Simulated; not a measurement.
**CH8GeSSi: ladder of methods at one geometry from a Python script**

How do the methods compare on CH8GeSSi, in result and in cost? The task is a ladder of methods at one geometry, for CH8GeSSi. SMILES: CS[SiH2][GeH3].

All numbers are computed with an electronic-structure code, driven from Python. The levels of theory stand in the script.

**1. Starting point**

Bond lengths: C1–S2 1.780 Å, S2–Si3 2.141 Å, Si3–Ge4 2.358 Å, C1–H5 1.106 Å, C1–H6 1.187 Å, C1–H7 1.092 Å, Si3–H8 1.405 Å, Si3–H9 1.534 Å, Ge4–H10 1.486 Å, Ge4–H11 1.583 Å, Ge4–H12 1.537 Å. Angles (14 of 19 angles, heavy atoms first): C1–S2–Si3 92.1°, S2–Si3–Ge4 110.0°, S2–C1–H5 114.3°, S2–C1–H6 107.7°, S2–C1–H7 111.8°, S2–Si3–H8 111.9°, S2–Si3–H9 107.4°, Ge4–Si3–H8 111.6°, Ge4–Si3–H9 107.2°, Si3–Ge4–H10 109.8°, Si3–Ge4–H11 104.7°, Si3–Ge4–H12 108.1°, H5–C1–H6 105.6°, H5–C1–H7 111.3°.

No structure file is read: the coordinates are typed or built in the script.

**2. The script**

Input file run_methods.py:

```python
"""CH8GeSSi at several levels of theory."""

import dft as az
from ase import Atoms

atoms = Atoms(["C", "S", "Si", "Ge", "H", "H", "H", "H", "H", "H", "H", "H"], positions=[
    (-1.5166, 1.2992, -0.1253),
    (-0.2768, 1.5775, 1.1213),
    (0.2923, -0.4868, 1.1308),
    (1.5255, -0.9929, -0.8138),
    (-1.1141, 0.9832, -1.1057),
    (-2.0681, 2.3311, -0.3237),
    (-2.295, 0.6165, 0.2232),
    (-0.8189, -1.335, 1.2727),
    (1.2268, -0.7001, 2.3285),
    (2.6642, -0.0478, -0.9471),
    (0.4876, -0.8389, -1.9997),
    (1.9701, -2.4613, -0.7272),
])
molecule = az.Crystal.molecule_from_ase(atoms)

setup = molecule.calculation().basis(gaussian="def2-SVP")

methods = ["mp2", "ccsd", "ccsd_t"]
reports = [setup.correlation(m).run().report for m in methods]
print(f"Hartree-Fock reference {reports[0]['reference_energy_ev'] / 27.211386246:.6f} Ha")
best = reports[-1]["free_energy_ev"] - reports[-1]["reference_energy_ev"]
for method, each in zip(methods, reports):
    gained = each["free_energy_ev"] - each["reference_energy_ev"]
    print(f"{method:8s} total {each['free_energy_ev'] / 27.211386246:.6f} Ha  correlation {gained:9.4f} eV  ({100 * gained / best:.1f} % of the last)")
```

**3. The calls as engine input**

The package turns the script's settings into the engine's input (first run):

```yaml
crystal:
  periodic: [false, false, false]
  atoms:
    - { symbol: C, position_ang: [-1.5166, 1.2992, -0.1253] }
    - { symbol: S, position_ang: [-0.2768, 1.5775, 1.1213] }
    - { symbol: Si, position_ang: [0.2923, -0.4868, 1.1308] }
    - { symbol: Ge, position_ang: [1.5255, -0.9929, -0.8138] }
    - { symbol: H, position_ang: [-1.1141, 0.9832, -1.1057] }
    - { symbol: H, position_ang: [-2.0681, 2.3311, -0.3237] }
    - { symbol: H, position_ang: [-2.295, 0.6165, 0.2232] }
    - { symbol: H, position_ang: [-0.8189, -1.335, 1.2727] }
    - { symbol: H, position_ang: [1.2268, -0.7001, 2.3285] }
    - { symbol: H, position_ang: [2.6642, -0.0478, -0.9471] }
    - { symbol: H, position_ang: [0.4876, -0.8389, -1.9997] }
    - { symbol: H, position_ang: [1.9701, -2.4613, -0.7272] }
basis:
  gaussian:
    orbitals: def2-SVP
correlation:
  method: mp2
```

**4. The run**

On the command line:

```
python run_methods.py
```

Output:

```text
Hartree-Fock reference -2803.843943 Ha
mp2      total -2804.462002 Ha  correlation  -16.8182 eV  (88.8 % of the last)
ccsd     total -2804.519962 Ha  correlation  -18.3954 eV  (97.1 % of the last)
ccsd_t   total -2804.539865 Ha  correlation  -18.9370 eV  (100.0 % of the last)
```

It took 51 s on 1 thread of Arm Neoverse V2, shared host; peak memory 0.69 GiB.

**5. What changed from run to run**

The engine's inputs for the other runs:

Run 2, against run 1:

```diff
@@ -20 +20 @@
-  method: mp2
+  method: ccsd
```

Run 3, against run 1:

```diff
@@ -20 +20 @@
-  method: mp2
+  method: ccsd_t
```

**6. The engine's runs**

The 3 runs, in the order started:

| run | method | energy (eV) | iterations in all | CPU time (s) |
| --- | --- | --- | --- | --- |
| 1 | mp2 | -76313.2988 | 11 | 3.5 |
| 2 | ccsd | -76314.8759 | 17 | 15 |
| 3 | ccsd_t | -76315.4175 | 17 | 32 |

Correlation energies (total less mean field):

| method | correlation (eV) | share of the last | miss against the last (eV) | CPU time (s) |
| --- | --- | --- | --- | --- |
| mp2 | -16.818 | 88.8 % | +2.119 | 3.5 |
| ccsd | -18.395 | 97.1 % | +0.542 | 15 |
| ccsd_t | -18.937 | 100.0 % | +0.000 | 32 |

**7. Results**

```
                    quantity       value
               runs compared           3
correlation energy, last run  -18.937 eV
```

**Reading.** mp2 catches 89 % of the correlation energy of ccsd_t. In CPU time, run 3 (ccsd_t) cost about 9.3 times as much as run 1 (mp2). Reading the output:
- The geometry is a force-field or estimated start, not a minimum of this method, and the basis set is short of its limit. A lower total doesn't mark the better method: functionals have no common bound, and MP2 and coupled cluster aren't variational.
- Inner cores stay frozen; a filled d shell under the valence of the heavier atoms is correlated with it.
